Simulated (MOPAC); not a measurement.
**C2H6S2Si (SMILES [SiH3]SCC=S): a chain of runs**

Aim: a geometry optimisation (singlet C2H6S2Si, PM6-D3H4), then vibrational wavenumbers (singlet C2H6S2Si, PM6-D3H4), then the charge distribution (singlet C2H6S2Si, PM6-D3H4), then the vertical excitations (singlet C2H6S2Si, INDO/S(20 orbitals)), then a single-point energy (triplet C2H6S2Si, PM6-D3H4), then a structure relaxation (triplet C2H6S2Si, PM6-D3H4) of C2H6S2Si. 

The calculation is run with MOPAC 23.2.5.

7 further runs of the same task are left out: 1 that didn't finish, 6 set aside as unsound or not needed.

## (1) Starting point

C2H6S2Si: 11 atoms, total charge 0, spin state singlet. As SMILES, `[SiH3]SCC=S`. All atoms were displaced at random from a relaxed shape. The run starts from this shape.

Bond lengths: Si1–S2 2.053 Å, S2–C3 1.842 Å, C3–C4 1.371 Å, C4–S5 1.784 Å, Si1–H6 1.475 Å, Si1–H7 1.409 Å, Si1–H8 1.506 Å, C3–H9 1.106 Å, C3–H10 1.164 Å, C4–H11 1.104 Å. Some angles: Si1–S2–C3 103.4°, S2–C3–C4 112.7°, C3–C4–S5 123.4°, S2–Si1–H6 111.5°, S2–Si1–H7 110.8°, S2–Si1–H8 105.5°, S2–C3–H9 109.7°, S2–C3–H10 110.2°, C4–C3–H9 114.5°, C4–C3–H10 105.2°.

## (2) A geometry optimisation at PM6-D3H4 (COSMO acetonitrile) (run 1)

The input, input.mop:

```
PM6-D3H4 GNORM=0.5 EPS=35.7 GRADIENTS CHARGE=0 CYCLES=300 EF THREADS=1 AUX(PRECISION=6)
PM6-D3H4 optimise

Si    -1.213547 +1     0.423675 +1     1.378659 +1
S      0.018748 +1     1.453249 +1     0.098705 +1
C      1.165235 +1     0.154936 +1    -0.527022 +1
C      0.617555 +1    -0.592845 +1    -1.537600 +1
S      0.316407 +1    -2.346804 +1    -1.410220 +1
H     -0.441758 +1    -0.334744 +1     2.380623 +1
H     -2.080746 +1    -0.426949 +1     0.663794 +1
H     -1.966052 +1     1.477216 +1     2.147329 +1
H      1.555380 +1    -0.437682 +1     0.321547 +1
H      2.114153 +1     0.644790 +1    -0.989853 +1
H      0.158432 +1    -0.144160 +1    -2.436006 +1
```

Run with:

```console
$ mopac input.mop
```

input.out:

```text
MOPAC v23.2.5
PM6-D3H4 CALCULATION RESULTS
[...]
 *  GNORM      - EXIT WHEN GRADIENT NORM DROPS BELOW 0.500
[...]
           Empirical Formula: C2 H6 Si S2  =    11 atoms
      MOLECULAR POINT GROUP   :   C1
[...]
 CYCLE:     1 TIME:   0.027 TIME LEFT:  2.00D  GRAD.:   207.714 HEAT:  34.92496
[...]
 CYCLE:    26 TIME:   0.023 TIME LEFT:  2.00D  GRAD.:     0.395 HEAT:  15.59938
[...]
     SCF FIELD WAS ACHIEVED
[...]
          FINAL HEAT OF FORMATION =         15.59937 KCAL/MOL =      65.26778 KJ/MOL
          VAN DER WAALS AREA      =        157.04 SQUARE ANGSTROMS
          DIELECTRIC ENERGY       =         -0.52093 EV
          COSMO AREA              =        157.04 SQUARE ANGSTROMS
          COSMO VOLUME            =        158.81 CUBIC ANGSTROMS
          GRADIENT NORM           =          0.39514          =       0.11914 PER ATOM
          IONIZATION POTENTIAL    =          9.392125 EV
          HOMO LUMO ENERGIES (EV) =         -9.392 -1.445
          NO. OF FILLED LEVELS    =         15
          MOLECULAR WEIGHT        =        122.2749         POINT GROUP:  C1
[...]
                             CARTESIAN COORDINATES
   1   Si       -1.285571641     0.414220896     1.465679008
   2    S        0.072508260     1.419785973     0.044593959
   3    C        1.243433280     0.137470097    -0.539586415
   4    C        0.542564342    -0.663731882    -1.558161600
   5    S        0.348026133    -2.263574263    -1.427717018
   6    H       -0.474992216    -0.311874265     2.470552877
   7    H       -2.189770466    -0.516684899     0.752351516
   8    H       -2.019340942     1.566501796     2.043522557
   9    H        1.633970298    -0.457373800     0.326343774
  10    H        2.112329254     0.687711993    -1.005414585
  11    H        0.164808232    -0.115583266    -2.441062878
           Empirical Formula: C2 H6 Si S2  =    11 atoms
[...]
              NET ATOMIC CHARGES AND DIPOLE CONTRIBUTIONS
  ATOM NO.   TYPE          CHARGE      No. of ELECS.   s-Pop       p-Pop       d-Pop
    1         Si           0.411781        3.5882     1.22289     1.83607     0.52926
    2          S          -0.500918        6.5009     1.92146     4.48084     0.09862
    3          C          -0.327251        4.3273     1.11782     3.20943
    4          C           0.178437        3.8216     1.16599     2.65557
    5          S          -0.401012        6.4010     1.95664     4.31128     0.13309
    6          H           0.007091        0.9929     0.99291
    7          H           0.006046        0.9940     0.99395
    8          H           0.011692        0.9883     0.98831
    9          H           0.210417        0.7896     0.78958
   10          H           0.221732        0.7783     0.77827
   11          H           0.181984        0.8180     0.81802
 DIPOLE           X         Y         Z       TOTAL
 POINT-CHG.    -1.025     1.210     2.400     2.877
 HYBRID         0.810    -0.374    -0.791     1.193
 SUM           -0.215     0.835     1.609     1.826
[...]
 * JOB ENDED NORMALLY *
[...]
```

Run time: 0.47 s. Hardware: 1 thread of Arm Neoverse N1, shared host.

The path in brief:

```csv
step,energy from the first frame kept (eV),largest force (eV/Å)
0,0.0000,6.4446
2,-0.7396,1.9386
4,-0.8094,0.4278
6,-0.8199,0.3076
8,-0.8268,0.1148
10,-0.8291,0.0630
12,-0.8325,0.0865
14,-0.8352,0.0379
16,-0.8367,0.0477
18,-0.8368,0.0320
20,-0.8371,0.0307
22,-0.8378,0.0232
24,-0.8379,0.0130
25,-0.8380,0.0090
```

After the run. Bond lengths: Si1–S2 2.208 Å, S2–C3 1.832 Å, C3–C4 1.473 Å, C4–S5 1.617 Å, Si1–H6 1.481 Å, Si1–H7 1.481 Å, Si1–H8 1.483 Å, C3–H9 1.121 Å, C3–H10 1.129 Å, C4–H11 1.106 Å. Some angles: Si1–S2–C3 106.2°, S2–C3–C4 107.3°, C3–C4–S5 122.7°, S2–Si1–H6 108.9°, S2–Si1–H7 110.6°, S2–Si1–H8 101.6°, S2–C3–H9 110.4°, S2–C3–H10 106.4°, C4–C3–H9 114.3°, C4–C3–H10 110.2°.

## (3) The harmonic vibrations at PM6-D3H4 (COSMO acetonitrile) (run 2)

The input, job.mop:

```
PM6-D3H4 EPS=35.7 FORCE PRECISE THERMO(300,900,200) AUX(PRECISION=6) THREADS=1
C2H6S2Si charge 0

Si    -1.285572 +1     0.414221 +1     1.465679 +1
S      0.072508 +1     1.419786 +1     0.044594 +1
C      1.243433 +1     0.137470 +1    -0.539586 +1
C      0.542564 +1    -0.663732 +1    -1.558162 +1
S      0.348026 +1    -2.263574 +1    -1.427717 +1
H     -0.474992 +1    -0.311874 +1     2.470553 +1
H     -2.189770 +1    -0.516685 +1     0.752352 +1
H     -2.019341 +1     1.566502 +1     2.043523 +1
H      1.633970 +1    -0.457374 +1     0.326344 +1
H      2.112329 +1     0.687712 +1    -1.005415 +1
H      0.164808 +1    -0.115583 +1    -2.441063 +1
```

Run with:

```console
$ mopac job.mop
```

job.out:

```text
MOPAC v23.2.5
PM6-D3H4 CALCULATION RESULTS
[...]
           Empirical Formula: C2 H6 Si S2  =    11 atoms
      MOLECULAR POINT GROUP   :   C1
[...]
 DIPOLE           X         Y         Z       TOTAL
 POINT-CHG.    -1.642    -1.900    -1.445     2.897
 HYBRID         0.841     0.835     0.180     1.199
 SUM           -0.801    -1.064    -1.265     1.837
          GRADIENT NORM =   1.74766
                              **** WARNING ****
[...]
           GRADIENT NORM SHOULD BE LESS THAN ABOUT 1.0 FOR THERMO
[...]
          ZERO POINT ENERGY      41.000 KCAL/MOL
[...]
 FREQUENCY            17.78         C  3 -- C  4         +13.0% (999.0%)      0.0%
[...]
 FREQUENCY            39.11         C  3 -- C  4         +16.8% (863.5%)      0.0%
[...]
 FREQUENCY          2113.50         Si 1 -- H  7         +58.6% ( 77.0%)     98.8%
[...]
 FREQUENCY          2600.63         C  3 -- H 10         +51.6% ( 75.0%)     98.2%
[...]
 FREQUENCY          2661.68         C  4 -- H 11         +94.5% ( 98.4%)    100.0%
[...]
 FREQUENCY          2744.21         C  3 -- H  9         +55.0% ( 71.9%)     98.1%
[...]
   TEMP. (K)   PARTITION FUNCTION   H.O.F.    ENTHALPY  HEAT CAPACITY ENTROPY
                                   KCAL/MOL   CAL/MOLE    CAL/K/MOL  CAL/K/MOL
 298.00  VIB.     0.1119D+04                  3300.9616    20.0494    25.0275
         ROT.     0.3732D+06                   888.2803     2.9808    28.4764
         INT.     0.4176D+09                  4189.2419    23.0302    53.5039
         TRA.     0.1307D+28                  1480.4672     4.9680    40.3152
         TOT.                       15.309    5669.7090    27.9983    93.8191
 300.00  VIB.     0.1162D+04                  3341.1784    20.1674    25.1620
         ROT.     0.3770D+06                   894.2419     2.9808    28.4963
[...]
           FORCE CONSTANT IN CARTESIAN COORDINATES (Millidynes/A)
    ATOM   CHEMICAL       X               Y               Z
   NUMBER   SYMBOL  FORCE CONSTANT  FORCE CONSTANT  FORCE CONSTANT
      1      Si        3.188644        4.266166        4.096776
      2       S        2.438238        3.277445        0.371811
      3       C        5.369306        4.706373        7.336369
      4       C        4.149871        5.164913        6.976440
      5       S        1.948901        3.374410        0.705246
      6       H        0.489101        1.061267        1.524601
      7       H        0.522515        0.511153        2.042022
      8       H        0.340386        2.382477        0.340665
      9       H        1.515061        1.562413        2.292037
     10       H        3.698108        0.607549        0.926241
[...]
 * JOB ENDED NORMALLY *
[...]
```

It took 3.3 s on 1 thread of Arm Neoverse N1, shared host.

## (4) The charge distribution at PM6-D3H4 (COSMO acetonitrile) (run 3)

The input, input.mop:

```
PM6-D3H4 1SCF EPS=35.7 SUPER BONDS DISP AUX(PRECISION=6) THREADS=1
PM6-D3H4 properties

Si    -1.285572 1     0.414221 1     1.465679 1
S      0.072508 1     1.419786 1     0.044594 1
C      1.243433 1     0.137470 1    -0.539586 1
C      0.542564 1    -0.663732 1    -1.558162 1
S      0.348026 1    -2.263574 1    -1.427717 1
H     -0.474992 1    -0.311874 1     2.470553 1
H     -2.189770 1    -0.516685 1     0.752352 1
H     -2.019341 1     1.566502 1     2.043523 1
H      1.633970 1    -0.457374 1     0.326344 1
H      2.112329 1     0.687712 1    -1.005415 1
H      0.164808 1    -0.115583 1    -2.441063 1
```

Run with:

```console
$ mopac input.mop
```

input.out, shortened:

```text
MOPAC v23.2.5
PM6-D3H4 CALCULATION RESULTS
[...]
           Empirical Formula: C2 H6 Si S2  =    11 atoms
      MOLECULAR POINT GROUP   :   C1
[...]
     SCF FIELD WAS ACHIEVED
[...]
                              SUM =         15.59941 KCAL/MOL = FINAL HEAT OF FORMATION
          VAN DER WAALS AREA      =        157.04 SQUARE ANGSTROMS
          TOTAL ENERGY            =       -747.99726 EV
          ELECTRONIC ENERGY       =       -738.03135 EV
          CORE-CORE REPULSION     =         -9.96591 EV
          DIELECTRIC ENERGY       =         -0.52067 EV
          COSMO AREA              =        157.04 SQUARE ANGSTROMS
          COSMO VOLUME            =        158.81 CUBIC ANGSTROMS
          IONIZATION POTENTIAL    =          9.392015 EV
          HOMO LUMO ENERGIES (EV) =         -9.392 -1.445
          NO. OF FILLED LEVELS    =         15
[...]
                             CARTESIAN COORDINATES
   1   Si       -1.285572000     0.414221000     1.465679000
   2    S        0.072508000     1.419786000     0.044594000
[...]
              NET ATOMIC CHARGES AND DIPOLE CONTRIBUTIONS
  ATOM NO.   TYPE          CHARGE      No. of ELECS.   s-Pop       p-Pop       d-Pop
    1         Si           0.411789        3.5882     1.22289     1.83607     0.52925
    2          S          -0.501115        6.5011     1.92146     4.48104     0.09861
    3          C          -0.326933        4.3269     1.11780     3.20913
    4          C           0.177733        3.8223     1.16597     2.65629
    5          S          -0.400477        6.4005     1.95663     4.31077     0.13307
    6          H           0.007117        0.9929     0.99288
    7          H           0.006060        0.9939     0.99394
    8          H           0.011696        0.9883     0.98830
    9          H           0.210386        0.7896     0.78961
   10          H           0.221683        0.7783     0.77832
   11          H           0.182059        0.8179     0.81794
 DIPOLE           X         Y         Z       TOTAL
 POINT-CHG.    -1.025     1.205     2.401     2.875
 HYBRID         0.810    -0.372    -0.793     1.193
 SUM           -0.215     0.833     1.608     1.824
[...]
 * JOB ENDED NORMALLY *
[...]
```

It took 0.06 s on 1 thread of Arm Neoverse N1, shared host.

Atomic charges (e):

```csv
atom,program's own
Si1,+0.412
S2,-0.501
C3,-0.327
C4,+0.178
S5,-0.400
H6,+0.007
H7,+0.006
H8,+0.012
H9,+0.210
H10,+0.222
H11,+0.182
```

[end of part 1 of 2]
